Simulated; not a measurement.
# Ga, 2 atoms: phonons on a GPU

Wanted: the vibrational frequencies of Ga in a cell of 2 atoms; the run's time is noted too.

Program: an electronic-structure code early development. Level of theory: run time, phonons, PBE, PAW. These are calculated values, not measurements.

## Step 1: Starting point

It takes space group Fd-3m (No. 227, cubic). The conventional cell has a = 5.881 Å, b = 5.881 Å, c = 5.881 Å, α = 90.00°, β = 90.00°, γ = 90.00°. Ga (site symmetry -43m) is surrounded by 4 Ga at 2.55 Å.

Coordinates:

```xyz
2
Lattice="0.0000 2.9407 2.9407 2.9407 0.0000 2.9407 2.9407 2.9407 0.0000" Properties=species:S:1:pos:R:3 pbc="T T T"
Ga    0.0000    0.0000    0.0000
Ga    1.4704    1.4704    1.4704
```

## Step 2: The calculation

input.yaml

```yaml
crystal:
  lattice:
    - [0.00000, 2.94073, 2.94073]
    - [2.94073, 0.00000, 2.94073]
    - [2.94073, 2.94073, 0.00000]
  atoms:
    - { symbol: Ga, position: [0, 0, 0] }
    - { symbol: Ga, position: [0.25, 0.25, 0.25] }
kpoints:
  mp_grid: { grid: [4, 4, 4], shift: [0, 0, 0] }
hamiltonian:
  xc: pbe
  dispersion: none
  pseudopotentials: { kind: paw, source: dft }
magnetization: { spin_polarized: false }
scf:
  occupations: { method: fermi_dirac, width: 0.1 eV }
phonons: { method: dfpt, qmesh: [2, 2, 2] }
```

Started as:

```console
$ dft run input --backend cuda --devices 1 --threads 11 --events-out ev
```

The file ev holds the program's event stream: a line an event, wall_s in seconds from launch. Shown abridged and rounded, without the events on hardware, phases and memory, routine notices, empty fields, tables of k points and occupations, and bookkeeping fields. The stream was stored slimmed: long arrays are kept only as their count, sum of squares and largest size, and of events that repeat many times not all were kept.

ev (excerpt; [...] marks lines left out):

```text
{"event":"step_started","wall_s":0.021,"data":{"kind":"phonons"}}
{"event":"scf_started","wall_s":0.244,"data":{"index":0,"role":"production"}}
{"event":"scf_iter","wall_s":0.500,"data":{"iter":1,"output_side_evaluated":false,"harris_foulkes_ev":-16827.659784,"e_count_term_ev":0.0,"delta":0.02435,"dr2_ev":0.202691,"dr2_onsite_ev":0.004364,"dr2_onsite_gated":true,"dr2_pauli_tau_gated":false,"ethr_ev":0.0004596,"mixer_reset":false}}
[...]
{"event":"nscf","wall_s":1.133,"data":{"n_k":8,"n_bands":26,"n_guard_bands":0,"n_alloc":8,"k_batch":1}}
{"event":"nscf","wall_s":1.777,"data":{"n_k":26,"n_bands":0,"n_guard_bands":0,"n_alloc":1,"k_batch":26}}
{"event":"phonons/perturbation","wall_s":2.053,"data":{"perturbation":1,"n_perturbations":2,"site":0,"alpha":0,"n_pairs":13}}
{"event":"phonons/perturbation","wall_s":3.994,"data":{"perturbation":2,"n_perturbations":2,"site":1,"alpha":0,"n_pairs":13}}
[...]
{"event":"phonons/qpoint","wall_s":5.980,"data":{"list":"mesh","iq":2,"n_q":3,"q_frac":[0.0,0.0,-0.5],"n_pairs":24}}
[... left out: 1 nscf ...]
{"event":"phonons/perturbation","wall_s":6.084,"data":{"perturbation":1,"n_perturbations":2,"site":0,"alpha":0,"n_pairs":24}}
[... left out: 1 phonons/perturbation ...]
[...]
{"event":"phonons/qpoint","wall_s":15.942,"data":{"list":"mesh","iq":3,"n_q":3,"q_frac":[0.0,-0.5,-0.5],"n_pairs":18}}
{"event":"nscf","wall_s":15.954,"data":{"n_k":36,"n_bands":0,"n_guard_bands":0,"n_alloc":2,"k_batch":18}}
[... left out: 2 phonons/perturbation ...]
{"event":"phonons/perturbation","wall_s":20.822,"data":{"perturbation":3,"n_perturbations":4,"site":1,"alpha":0,"n_pairs":13}}
{"event":"phonons/perturbation","wall_s":23.104,"data":{"perturbation":4,"n_perturbations":4,"site":1,"alpha":1,"n_pairs":18}}
[...]
{"event":"finished","wall_s":25.633,"data":{"n_iterations":13,"converged":true,"free_energy_ev":-16827.632232,"memory":{"peak_rss_gib":2.218201}}}
{"event":"device_alloc_peak","wall_s":25.659,"data":{"alloc_peak_gib":[2.647892]}}
{"event":"step_finished","wall_s":25.659,"data":{"kind":"phonons"}}
```

It took 26 s on 1 × NVIDIA GB300 with 11 threads of Arm Neoverse V2 (Grace), shared host; peak host memory 2.2 GiB. GPU memory at its peak: 2.6 GiB.

## Step 3: Derived from the events

Residual in the first SCF:

(pass, log10 dr2): (1, -0.7), (2, -0.5), (3, -2.1), (4, -2.9), (5, -4.4), (6, -5.1), (7, -6.5), (8, -7.0), (9, -7.6), (10, -9.4), (11, -11.1), (12, -11.0), (13, -12.0)

The clock, by part of the run:

```csv
stage,seconds,share (%)
start-up,0.24,1
first SCF,0.82,3
all after it,25,96
```

Frequencies in cm⁻¹ (negative: imaginary), by wave vector in fractions of the reciprocal vectors:

- q = (0.000, 0.000, 0.000): 0, 0, 0, 164, 164, 164
- q = (0.000, 0.000, -0.500): -18, -18, 44, 150, 180, 180
- q = (0.000, -0.500, -0.500): -17, -17, 129, 129, 187, 187

## Step 4: What came out

```
                                   quantity                                                                            value
             time per pass of the first SCF                                                                          0.063 s
electrons solved for (cell of the last SCF)                                                                               42
                          SCF passes in all                                                                               13
                          highest frequency                                                                         187 cm⁻¹
           imaginary modes (beyond 5i cm⁻¹)                                                          4, the largest 18i cm⁻¹
                                  wall time  26 s (1 × NVIDIA GB300 with 11 threads of Arm Neoverse V2 (Grace), shared host)
```

What this shows: The largest share of the engine's clock (96 %) was the work after the first SCF. Imaginary modes (4) show that the energy falls along them: the cell as typed is not at a minimum, or the mesh is too coarse. 
